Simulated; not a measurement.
# HfBr2: one candidate of a structure search, part 2 of 2

The task: take a trial cell of HfBr2 to zero force and stress.

DFT PBE, scalar-relativistic, plane waves, PAW. Earlier steps stand in the parts before.

## (4) Another rough relaxation

The end of the coarse run is made exact in the group found at a tolerance of 0.06 Å and reduced to its primitive cell.

Input file input.yaml:

```yaml
crystal:
  lattice:
    - [5.2543423063, 0.0, 0.0]
    - [0.0, 5.2543423063, 0.0]
    - [0.0, 0.0, 3.4828076349]
  atoms:
    - { symbol: Hf, position: [0.0, 0.0, 0.5] }
    - { symbol: Br, position: [0.5, 0.0, 0.5] }
    - { symbol: Br, position: [0.0, 0.5, 0.5] }
basis:
  ecutwfc: 420
kpoints:
  mp_grid: { grid: [4, 4, 6] }
hamiltonian:
  xc: pbe
scf:
  occupations: { method: gaussian, width: 0.1 }
  lower_state_search: "off"
output:
  forces: true
  stress: true
  eigenvalues: true
relax:
  adjacent_minimum: "off"
  f_tol: 0.04
  max_steps: 70
  cell: { stress_tol: 0.4 }
```

The run is started by

```
$ dft run input.yaml --threads 1 --pin off --max-ram 2560MiB --backend cpu --events-out ev --progress --plain --runs-dir out
```

Log, shortened:

```text
[...]
relax step   4: F+E_penalty+E_count = -21289.68770365 eV  Δ(F+E_penalty+E_count) = +2.707e-4 eV  max|allowed force component| = 4.339e-30 eV/Å  Δτ_max = 0.0000 Å  P = -0.042 GPa  Ω = 93.863 Å³  stress off target by 1.57e-1 GPa  SCF on the basis re-selected at this cell (its energy is not [...]
SCF converged after 5 iterations
Free energy (F): -21289.687704 eV
[...]
E sigma→0 (E₀):  -21289.681534 eV
[...]
  F+E_penalty+E_count = -21289.68770365 eV   max|allowed force component| = 4.339e-30 eV/Å   (the final SCF, on the basis selected at the relaxed cell)
  cell:  # Å, volume = 93.8632 Å³
    - [5.234339228777623, 0.0, 0.0]
    - [0.0, 5.234339228777623, 0.0]
    - [0.0, 0.0, 3.4258772598475553]
  atoms:
    - { symbol: Hf, position: [8.471479427171498e-37, 4.772664466012111e-38, 0.5] }
    - { symbol: Br, position: [0.5, -2.386332233006056e-38, 0.5] }
    - { symbol: Br, position: [7.111270054358046e-36, 0.5, 0.5] }
```

It took 21 s on 1 thread of Intel Xeon Platinum 8259CL at 2.50GHz (Skylake/Cascade Lake), shared host; peak memory 0.44 GiB.

## (5) Relaxation on the finer mesh

The end of the coarse run is made exact in the group found at a tolerance of 0.06 Å and reduced to its primitive cell.

Input file input.yaml:

```yaml
crystal:
  lattice:
    - [5.2343392288, 0.0, 0.0]
    - [0.0, 5.2343392288, 0.0]
    - [0.0, 0.0, 3.4258772598]
  atoms:
    - { symbol: Hf, position: [0.0, 0.0, 0.5] }
    - { symbol: Br, position: [0.5, 0.0, 0.5] }
    - { symbol: Br, position: [0.0, 0.5, 0.5] }
basis:
  ecutwfc: 420
kpoints:
  mp_grid: { grid: [10, 10, 14] }
hamiltonian:
  xc: pbe
scf:
  occupations: { method: gaussian, width: 0.1 }
output:
  forces: true
  stress: true
  eigenvalues: true
  write_density: true
  write_potential: true
  elf: true
  volumetric_format: npy
relax:
  adjacent_minimum: "off"
  f_tol: 0.01
  max_steps: 80
  cell: { stress_tol: 0.05 }
```

The run is started by

```
$ dft run input.yaml --threads 1 --pin off --max-ram 2560MiB --backend cpu --events-out ev --progress --plain --runs-dir out
```

Log:

```text
Warning: RAYON_NUM_THREADS=1 ignored (pool sized by the plan → 1); use --threads N
[... 9 set-up lines as earlier in the session ...]
Crystal: 3 atoms, lattice volume = 93.863 Å³
Basis set: ecut = 420 eV, 1867 PW (Γ), exchange–correlation on 72×72×48 points (8 copies of the dense FFT grid, shifted against one another)
Bands: 24, of which v1, the nominal top of the filled ones, is band 20 counted from 1 (19 counted from 0)
Symmetry: 16 space group operations
Space group: P4/mmm (ITA 123), of the structure as read, at distance tolerance 4.5e-5 Å
k-points: 168 of 1400
[... 8 set-up lines as earlier in the session ...]
SCF iter   1: F=—  HF=-21289.694268 eV  |F-HF|=—  |Δ(HF+E_count)|=         —  Δρ=5.12e-3  dr2=4.53e-2  ethr=1.77e-3  ⟨swp⟩=6.0  Hψ=17488  notcnv=0
preconditioner: auto → LDOS  [metal: Δε(μ)=0.024 eV  Ē_g=11.454 eV  σ=0.100 eV  W_gap=0.13  n_scr=18 (ndim 8)  ℏωp=21.7 eV  f_vac=0.150  D(μ)=1.66/eV (n_scr^D=8)  β→1.0]
SCF iter   2: F=—  HF=-21289.679486 eV  |F-HF|=—  |Δ(HF+E_count)|=   1.48e-2  Δρ=2.56e-3  dr2=4.25e-3  ethr=1.13e-4  ⟨swp⟩=2.3  Hψ=8941  notcnv=0  defer=4
SCF iter   3: F=—  HF=-21289.679623 eV  |F-HF|=—  |Δ(HF+E_count)|=   1.37e-4  Δρ=7.84e-4  dr2=8.48e-4  ethr=1.06e-5  ⟨swp⟩=2.0  Hψ=7401  notcnv=0  defer=4
SCF iter   4: F=—  HF=-21289.679717 eV  |F-HF|=—  |Δ(HF+E_count)|=   9.41e-5  Δρ=4.08e-4  dr2=2.01e-4  ethr=2.12e-6  ⟨swp⟩=2.0  Hψ=6568  notcnv=0  defer=4
SCF iter   5: F=—  HF=-21289.679660 eV  |F-HF|=—  |Δ(HF+E_count)|=   5.76e-5  Δρ=1.05e-4  dr2=7.36e-6  ethr=5.03e-7  ⟨swp⟩=2.0  Hψ=6908  notcnv=0  defer=4
SCF iter   6: F=—  HF=-21289.679573 eV  |F-HF|=—  |Δ(HF+E_count)|=   8.66e-5  Δρ=4.31e-5  dr2=1.13e-6  ethr=1.84e-8  ⟨swp⟩=2.0  Hψ=7415  notcnv=0  defer=4
SCF iter   7: F=-21289.679572 eV  HF=-21289.679572 eV  |F-HF|=7.55e-8  |Δ(HF+E_count)|=   9.34e-7  Δρ=1.28e-5  dr2=8.10e-8  ethr=2.50e-10  ⟨swp⟩=8.3  Hψ=32792  notcnv=0
SCF 1 converged in 7 iterations: F = -21289.679572 eV  dr2 = 8.10e-8
relax step   1: F+E_penalty+E_count = -21289.67957204 eV  Δ(F+E_penalty+E_count) = +0.000e0 eV  max|allowed force component| = 5.009e-29 eV/Å  Δτ_max = 0.0000 Å  P = +0.170 GPa  Ω = 93.863 Å³  (7 SCF iters, dr2 threshold 1.00e-7 eV, accepted)
Crystal: 3 atoms, lattice volume = 94.277 Å³
[... 2 set-up lines as earlier in the session ...]
iter 1 solved again at ethr=1.71e-6 eV; its pass at ethr=3.10e-3 eV (dr2=6.85e-4 eV) is discarded
SCF iter   1: F=—  HF=-21289.679984 eV  |F-HF|=—  |Δ(HF+E_count)|=         —  Δρ=4.85e-4  dr2=6.72e-4  ethr=1.71e-6  ⟨swp⟩=2.0  Hψ=20890  notcnv=0
preconditioner: auto → LDOS  [metal: Δε(μ)=0.015 eV  Ē_g=11.462 eV  σ=0.100 eV  W_gap=0.09  n_scr=18 (ndim 8)  ℏωp=21.6 eV  f_vac=0.147  D(μ)=1.85/eV (n_scr^D=10)  β→1.0]
SCF iter   2: F=—  HF=-21289.679793 eV  |F-HF|=—  |Δ(HF+E_count)|=   1.91e-4  Δρ=3.20e-4  dr2=1.21e-4  ethr=1.68e-6  ⟨swp⟩=2.0  Hψ=6648  notcnv=0
SCF iter   3: F=—  HF=-21289.679678 eV  |F-HF|=—  |Δ(HF+E_count)|=   1.15e-4  Δρ=9.23e-5  dr2=1.81e-5  ethr=3.03e-7  ⟨swp⟩=2.0  Hψ=6767  notcnv=0
SCF iter   4: F=—  HF=-21289.679675 eV  |F-HF|=—  |Δ(HF+E_count)|=   3.52e-6  Δρ=3.91e-5  dr2=1.57e-6  ethr=4.53e-8  ⟨swp⟩=2.0  Hψ=7165  notcnv=0
SCF iter   5: F=—  HF=-21289.679674 eV  |F-HF|=—  |Δ(HF+E_count)|=   6.73e-7  Δρ=1.48e-5  dr2=2.66e-7  ethr=3.93e-9  ⟨swp⟩=2.0  Hψ=7333  notcnv=0
SCF iter   6: F=-21289.679674 eV  HF=-21289.679674 eV  |F-HF|=1.91e-8  |Δ(HF+E_count)|=   2.60e-9  Δρ=4.31e-6  dr2=1.56e-8  ethr=3.97e-10  ⟨swp⟩=9.6  Hψ=30621  notcnv=0
SCF 2 converged in 6 iterations: F = -21289.679674 eV  dr2 = 1.56e-8
  Residual-converged pass: ⟨swp⟩=1.0  Hψ=4705  notcnv=0  max |occ|·‖R‖ = 7.1e-9 eV (tolerance 1.0e-8 eV)  dr2=1.56e-8  dr2_onsite=9.21e-10  max |Δocc| = 4.3e-10
relax step   2: F+E_penalty+E_count = -21289.67967420 eV  Δ(F+E_penalty+E_count) = -1.022e-4 eV  max|allowed force component| = 5.259e-31 eV/Å  Δτ_max = 0.0000 Å  P = -0.090 GPa  Ω = 94.277 Å³  energy of the carried Pulay correction = -4.793e-5 eV  (6 SCF iters, dr2 threshold 1.59e-7 eV, accepted)
Crystal: 3 atoms, lattice volume = 94.124 Å³
iter 1 solved again at ethr=2.13e-7 eV; its pass at ethr=3.10e-3 eV (dr2=8.51e-5 eV) is discarded
SCF iter   1: F=—  HF=-21289.679863 eV  |F-HF|=—  |Δ(HF+E_count)|=         —  Δρ=1.68e-4  dr2=8.21e-5  ethr=2.13e-7  ⟨swp⟩=2.0  Hψ=20878  notcnv=0
preconditioner: auto → LDOS  [metal: Δε(μ)=0.019 eV  Ē_g=11.464 eV  σ=0.100 eV  W_gap=0.10  n_scr=18 (ndim 8)  ℏωp=21.7 eV  f_vac=0.147  D(μ)=1.84/eV (n_scr^D=10)  β→1.0]
SCF iter   2: F=—  HF=-21289.679754 eV  |F-HF|=—  |Δ(HF+E_count)|=   1.08e-4  Δρ=1.10e-4  dr2=1.43e-5  ethr=2.05e-7  ⟨swp⟩=2.0  Hψ=6659  notcnv=0
SCF iter   3: F=—  HF=-21289.679748 eV  |F-HF|=—  |Δ(HF+E_count)|=   6.25e-6  Δρ=3.17e-5  dr2=2.20e-6  ethr=3.57e-8  ⟨swp⟩=2.0  Hψ=6742  notcnv=0
SCF iter   4: F=—  HF=-21289.679748 eV  |F-HF|=—  |Δ(HF+E_count)|=   4.20e-7  Δρ=1.26e-5  dr2=1.78e-7  ethr=5.50e-9  ⟨swp⟩=2.0  Hψ=6746  notcnv=0
SCF iter   5: F=-21289.679748 eV  HF=-21289.679748 eV  |F-HF|=3.42e-8  |Δ(HF+E_count)|=   6.26e-8  Δρ=5.07e-6  dr2=3.06e-8  ethr=1.05e-10  ⟨swp⟩=9.5  Hψ=29926  notcnv=0
SCF 3 converged in 5 iterations: F = -21289.679748 eV  dr2 = 3.06e-8
  Residual-converged pass: ⟨swp⟩=1.0  Hψ=4705  notcnv=0  max |occ|·‖R‖ = 7.1e-9 eV (tolerance 1.0e-8 eV)  dr2=3.06e-8  dr2_onsite=3.17e-8  max |Δocc| = 1.5e-10
relax step   3: F+E_penalty+E_count = -21289.67974757 eV  Δ(F+E_penalty+E_count) = -7.337e-5 eV  max|allowed force component| = 4.150e-31 eV/Å  Δτ_max = 0.0000 Å  P = +0.001 GPa  Ω = 94.124 Å³  energy of the carried Pulay correction = -3.026e-5 eV  (5 SCF iters, dr2 threshold 4.20e-8 eV, accepted)
Initial wavefunctions: pseudopotential atomic-orbital guess (no wavefunctions were taken with the density)
iter 1 solved again at ethr=6.45e-7 eV; its pass at ethr=3.10e-3 eV (dr2=2.58e-4 eV) is discarded
SCF iter   1: F=—  HF=-21289.679869 eV  |F-HF|=—  |Δ(HF+E_count)|=         —  Δρ=7.15e-6  dr2=2.99e-8  ethr=6.45e-7  ⟨swp⟩=4.0  Hψ=29525  notcnv=0
eigensolver tolerance schedule: the retry pair's looser diagonalisation over-reported the residual by 8627.14 of it (diagonalisation noise at an unbounded share of the residual, at the tolerance the schedule requests for it); recorded, not acted on — ethr = c·dr2/N_el stays at c = 1.0e-1
preconditioner: auto → LDOS  [metal: Δε(μ)=0.018 eV  Ē_g=11.465 eV  σ=0.100 eV  W_gap=0.10  n_scr=18 (ndim 8)  ℏωp=21.7 eV  f_vac=0.147  D(μ)=1.85/eV (n_scr^D=10)  β→1.0]
SCF iter   2: F=—  HF=-21289.679779 eV  |F-HF|=—  |Δ(HF+E_count)|=   9.02e-5  Δρ=5.49e-6  dr2=2.59e-8  ethr=7.48e-11  ⟨swp⟩=3.5  Hψ=10936  notcnv=0
SCF iter   3: F=—  HF=-21289.679779 eV  |F-HF|=—  |Δ(HF+E_count)|=   5.56e-9  Δρ=2.27e-6  dr2=6.62e-9  ethr=6.47e-11  ⟨swp⟩=2.0  Hψ=7318  notcnv=0
SCF iter   4: F=—  HF=-21289.679779 eV  |F-HF|=—  |Δ(HF+E_count)|=  8.00e-11  Δρ=1.03e-6  dr2=8.66e-10  ethr=1.65e-11  ⟨swp⟩=2.0  Hψ=7372  notcnv=0
SCF iter   5: F=—  HF=-21289.679779 eV  |F-HF|=—  |Δ(HF+E_count)|=  3.82e-10  Δρ=6.39e-7  dr2=2.18e-10  ethr=2.16e-12  ⟨swp⟩=2.0  Hψ=7402  notcnv=0
SCF iter   6: F=—  HF=-21289.679779 eV  |F-HF|=—  |Δ(HF+E_count)|=  4.37e-11  Δρ=4.00e-7  dr2=4.76e-11  ethr=1.00e-12  ⟨swp⟩=2.1  Hψ=5426  notcnv=0
SCF iter   7: F=-21289.679779 eV  HF=-21289.679779 eV  |F-HF|=7.28e-12  |Δ(HF+E_count)|=  8.37e-11  Δρ=1.34e-7  dr2=7.97e-12  ethr=1.00e-12  ⟨swp⟩=6.0  Hψ=19960  notcnv=0
SCF 4 converged in 7 iterations: F = -21289.679779 eV  dr2 = 7.97e-12
relax step   4: F+E_penalty+E_count = -21289.67977881 eV  Δ(F+E_penalty+E_count) = -3.124e-5 eV  max|allowed force component| = 1.298e-30 eV/Å  Δτ_max = 0.0000 Å  P = +0.001 GPa  Ω = 94.124 Å³  stress off target by 5.45e-3 GPa  SCF on the basis re-selected at this cell (its energy is not comparable with the rows above)  (7 SCF iters)
basis re-selected at this cell: Δ(F+E_penalty+E_count) = -3.124e-5 eV, ΔP = -0.000 GPa vs the last step (what re-selecting the basis moved, of the pressure what is left beyond the Pulay correction that the steps carried, after the strain that the cell walked since its last selection, with what the two solves' SCF thresholds leave and, on support functions, any second-order correction that the steps lacked; it is no measure of the basis error at this ecutwfc). This SCF's stress stands 5.45e-3 GPa from its target on what of the cell is left free (relax.cell.stress_tol is 5.00e-2 GPa) and its largest allowed force component is 1.30e-30 eV/Å (relax.f_tol is 1.00e-2 eV/Å): within both
SCF converged after 7 iterations
Free energy (F): -21289.679779 eV
Harris-Foulkes:  -21289.679779 eV  (|F-HF|=7.28e-12)
Internal energy: -21289.670550 eV  (E = F + TS)
E sigma→0 (E₀):  -21289.675164 eV
Entropy (-TS):   -0.009229 eV (-3.076 meV/atom)
Fermi energy:    7.714884 eV
--- Per-component energies (eV) ---
  E_band       = -323.899083
  E_kinetic    = 687.682642
  E_local      = -8671.035184  (includes V_loc(G=0)·N_el)
  E_nonlocal   = -1104.140592
  E_hartree    = 3915.193133
  E_xc         = -827.022834
  E_vxc        = -470.737011  (∫ρ·V_xc dr)
  E_paw        = -11419.035814  (= ΣΔE_a)
  E_vpaw       = 1403.944703  (= ΣTr[D̂ρ^β])
  E_aug_tail   = -0.000002  (compensation charges beyond the density's cutoff)
  E_ewald      = -3871.311898
  E_smearing   = -0.009229  (= −TS)
  E_closure    = -0.000000  (closes the sum)
  Σ components = -21289.679779   (vs F -21289.679779, Δ=0.00e0)
--- Forces (eV/Å), atoms counted from 1 ---
  atom   1  Hf    -0.00000000    -0.00000000     0.00000000
  atom   2  Br    -0.00000000     0.00000000     0.00000000
  atom   3  Br    -0.00000000     0.00000000     0.00000000
  max |Σ_I F_I| component: 3.20e-30 eV/Å
--- Stress (GPa, compression-positive) ---
       -0.001498      -0.000000       0.000000
       -0.000000      -0.001498      -0.000000
        0.000000      -0.000000       0.005448
  P = ⅓ Tr σ = 0.0008 GPa (0.008 kbar)
--- Band table (eV; the first three rows and the last of 168) ---
  k-point 0: bands = ["-55.7401", "-24.5660", "-24.5660", "-23.9479", "-9.2968", "-8.8297", "-5.7949", "-5.7949", "-5.7084", "-5.7047", "-5.6566", "-5.6566", "-5.6120", "2.0454", "2.0454", "3.9895", "3.9895", "4.9601", "5.3928", "5.5313", "7.1877", "8.9838", "9.1901", "9.4670"]
  k-point 1: bands = ["-55.7398", "-24.5652", "-24.5652", "-23.9566", "-9.2776", "-8.8127", "-5.7948", "-5.7948", "-5.7086", "-5.7049", "-5.6561", "-5.6561", "-5.6132", "2.0693", "2.0693", "4.0077", "4.0077", "4.6162", "5.2243", "5.8458", "7.2093", "8.9956", "9.2085", "9.2972"]
  k-point 2: bands = ["-55.7390", "-24.5629", "-24.5629", "-23.9811", "-9.2229", "-8.7644", "-5.7948", "-5.7948", "-5.7092", "-5.7053", "-5.6544", "-5.6544", "-5.6164", "2.1384", "2.1384", "4.0210", "4.0596", "4.0596", "4.7882", "6.4162", "7.2709", "8.8663", "8.8663", "9.0272"]
  k-point 167: bands = ["-55.7340", "-24.5572", "-24.5572", "-24.1212", "-8.4034", "-8.4034", "-5.7696", "-5.7696", "-5.7107", "-5.7082", "-5.6329", "-5.6296", "-5.6296", "0.5528", "1.7170", "2.0447", "2.0447", "2.4224", "5.0346", "8.5938", "8.9926", "8.9926", "10.0960", "11.4249"]
--- Relaxed structure (3 steps of the walk, 3 accepted, 1 SCFs on fresh bases) ---
  F+E_penalty+E_count = -21289.67977881 eV   max|allowed force component| = 1.298e-30 eV/Å   (the final SCF, on the basis selected at the relaxed cell)
  cell:  # Å, volume = 94.1243 Å³
    - [5.241680632024961, 9.427418160178852e-34, 3.5491456603026264e-33]
    - [9.427418160178852e-34, 5.241680632024961, 5.545540094222854e-35]
    - [2.322917349805799e-33, 3.629558359071561e-35, 3.425790301020187]
  atoms:
    - { symbol: Hf, position: [-3.066306741302191e-36, -3.0662365620554125e-35, 0.5] }
    - { symbol: Br, position: [0.5, 1.5330986308385993e-34, 0.5] }
    - { symbol: Br, position: [1.5330867003666438e-35, 0.5, 0.5] }
```

It took 2.1 min on 1 thread of Intel Xeon Platinum 8259CL at 2.50GHz (Skylake/Cascade Lake), shared host; peak memory 0.66 GiB.

The steps of the relaxation:

```csv
step,energy from step 1 (eV/cell),largest force component (eV/Å),pressure (GPa),volume (Å³)
1,0.0000,0.0000,0.17,93.86
2,-0.0001,0.0000,-0.09,94.28
3,-0.0002,0.0000,0.00,94.12
4,-0.0002,0.0000,0.00,94.12
```

Step 1 is the start. Step 4 repeats the geometry before it on a plane-wave basis chosen anew for that cell, so its energy need not be comparable with the rows above.

|  | before | after | change |
| --- | --- | --- | --- |
| a (Å) | 5.234 | 5.242 | +0.1 % |
| b (Å) | 5.234 | 5.242 | +0.1 % |
| c (Å) | 3.426 | 3.426 | 0.0 % |
| volume (Å³/atom) | 31.29 | 31.37 | +0.3 % |
| shortest distance (Å) | 2.617 | 2.621 | +0.1 % |
| space group (0.01 Å) | P4/mmm | P4/mmm | same |

The run keeps the 16 symmetry operations of the start, so it could not have lowered the symmetry.

Density in a lattice plane of the grid's cell (edges 5.24 and 5.24 Å, at 0.500 of the third edge), which holds Hf and Br.

Ten even steps from '0' (0.01 e/Å³) to '9' (35.47 e/Å³):
```
753100000000000000000135
321000000000000000000012
000000000000000000000000
000000000000000000000000
000000000000000000000000
000000000000000000000000
000000000000000000000000
000000000000000000000000
000000000000000000000000
000000000000000000000000
000000000000000000000000
000000000000000000000000
000000000000000000000000
000000000000000000000000
000000000000000000000000
000000000000000000000000
000000000000000000000000
321000000000000000000012
753100000000000000000135
984100000000000000000148
```
Columns run along the first of these edges and rows up along the second, over one cell in 24 and 20 even steps from the bottom left corner. Atoms in the plane (fractional): Hf at (1.00, 1.00), Br at (0.50, 0.00), Br at (0.00, 0.50).

ELF in the same plane.

Ten even steps from '0' (0.00) to '9' (0.89):
```
999741379841014897314799
998521379986568997312589
664211268999999986211246
221100136899999863100112
333321112578887521112333
888763100135553100136788
999986310001110001368999
458998630000000003689985
004999852000000025899940
003899862000000026899830
004999852000000025899940
458998630000000003689985
999986310001110001368999
888763100135553100136788
333321112578887521112333
221100136899999863100112
664211268999999986211246
998521379986568997312589
999741379841014897314799
899852389720002798325899
```
Columns run along the first of these edges and rows up along the second, over one cell in 24 and 20 even steps from the bottom left corner. Atoms in the plane (fractional): Hf at (1.00, 1.00), Br at (0.50, 0.00), Br at (0.00, 0.50).

Both are smooth fields of the valence electrons: close to the nuclei they are not physical.

Outside the cores ELF peaks at 0.89 in the shell around Br, 0.9 Å from Br; 0.69 between the atoms, 1.7 Å from Hf.

## (6) The same system, input altered

Input file input.yaml:

```yaml
crystal:
  lattice:
    - [5.241680632, 0.0, 0.0]
    - [0.0, 5.241680632, 0.0]
    - [0.0, 0.0, 3.425790301]
  atoms:
    - { symbol: Hf, position: [0.0, 0.0, 0.5] }
    - { symbol: Br, position: [0.5, 0.0, 0.5] }
    - { symbol: Br, position: [0.0, 0.5, 0.5] }
basis:
  ecutwfc: 420
kpoints:
  mp_grid: { grid: [10, 10, 14] }
hamiltonian:
  xc: pbe
scf:
  occupations: { method: fixed }
  max_iter: 75
output:
  forces: true
  eigenvalues: true
  stress: true
```

The run is started by

```
$ dft run input.yaml --threads 1 --pin off --max-ram 2560MiB --backend cpu --events-out ev --progress --plain --runs-dir out
```

Log, shortened:

```text
Warning: RAYON_NUM_THREADS=1 ignored (pool sized by the plan → 1); use --threads N
[...]
[... 4 set-up lines as earlier in the session ...]
[...]
Crystal: 3 atoms, lattice volume = 94.124 Å³
Basis set: ecut = 420 eV, 1867 PW (Γ), exchange–correlation on 72×72×48 points (8 copies of the dense FFT grid, shifted against one another)
[...]
WARN: a fill by count may have filled part of one level: at k-index 6 the highest filled band, 7.062657 eV, and the lowest empty band, 7.062657 eV, stand 7.008e-13 eV apart, within the solve's uncertainty, 3.162e-4 eV. If they are one level, whatever splits it, however little, can move [...]
SCF converged after 8 iterations
Free energy (F): -21289.568789 eV
[...]
E sigma→0 (E₀):  -21289.568789 eV
Fermi energy:    8.643128 eV
[...]
--- Forces (eV/Å), atoms counted from 1 ---
  atom   1  Hf     0.00000000     0.00000000     0.00000000
  atom   2  Br     0.00000000    -0.00000000    -0.00000000
  atom   3  Br     0.00000000     0.00000000     0.00000000
[...]
--- Stress (GPa, compression-positive) ---
        0.325735       0.000000      -0.000000
        0.000000       0.325735      -0.000000
       -0.000000      -0.000000       0.280574
  P = ⅓ Tr σ = 0.3107 GPa (3.107 kbar)
--- Band table (eV; the first three rows and the last of 168) ---
[... band rows left out ...]
[...]
```

Wall time 32 s (1 thread of Intel Xeon Platinum 8259CL at 2.50GHz (Skylake/Cascade Lake), shared host); peak memory 0.6 GiB.

## (7) Checking the result

This run ends as converged, with warnings (band overlap at count, metallic iterate, unresolved pair at count). Its log warns: «a fill by count may have filled part of one level: at k-index 6 the highest filled band, 7.062657 eV, and the lowest empty band, 7.062657 eV, stand 7.008e-13 eV apart ...»

The suspect setting: scf.occupations.method is fixed; scf.occupations.width is missing. What could go wrong: fixed occupations where they can't hold. It still converged here, which does not make the setting sound.

To undo it: set scf.occupations.method to gaussian and scf.occupations.width to 0.1.

```tsv
run	ending	energy change	pressure (GPa)	gap (eV)	force (eV/Å)	cycles	time
step 5	converged	0	0.0	0.00	0.00	-	2.1 min
altered	converged	+35.5 meV/atom (σ→0)	0.3	0.00	0.00	8	32 s
```

Changing the smearing moves the energy by +35.5 meV/atom (σ→0 values), and the pressure goes from 0.0 to 0.3 GPa.

## (8) What came out

The summary covers parts 1 to 2. Changes of volume or cell count from the first structure of part 1.

```
                              quantity                                                                      value
symmetry at the end (tolerance 0.05 Å)                                               space group P4/mmm (No. 123)
                     conventional cell  a = 5.242 Å, b = 5.242 Å, c = 3.426 Å, α = 90.00°, β = 90.00°, γ = 90.00°
                                volume                                                              31.37 Å³/atom
              energy over the elements                                                              -0.65 eV/atom
                       gap on the mesh                                                               none (metal)
```

**Reading.** The symmetry goes from space group P4mm (No. 99) to space group P4/mmm (No. 123), and the volume per atom grows by 6.9 % from the first guess. It lies below the elements, which doesn't yet make it stable: competing phases were not computed in this session. No finished test with a distortion of lower symmetry is shown, so the end may be a saddle point. The runs treat Hf without spin-orbit coupling.
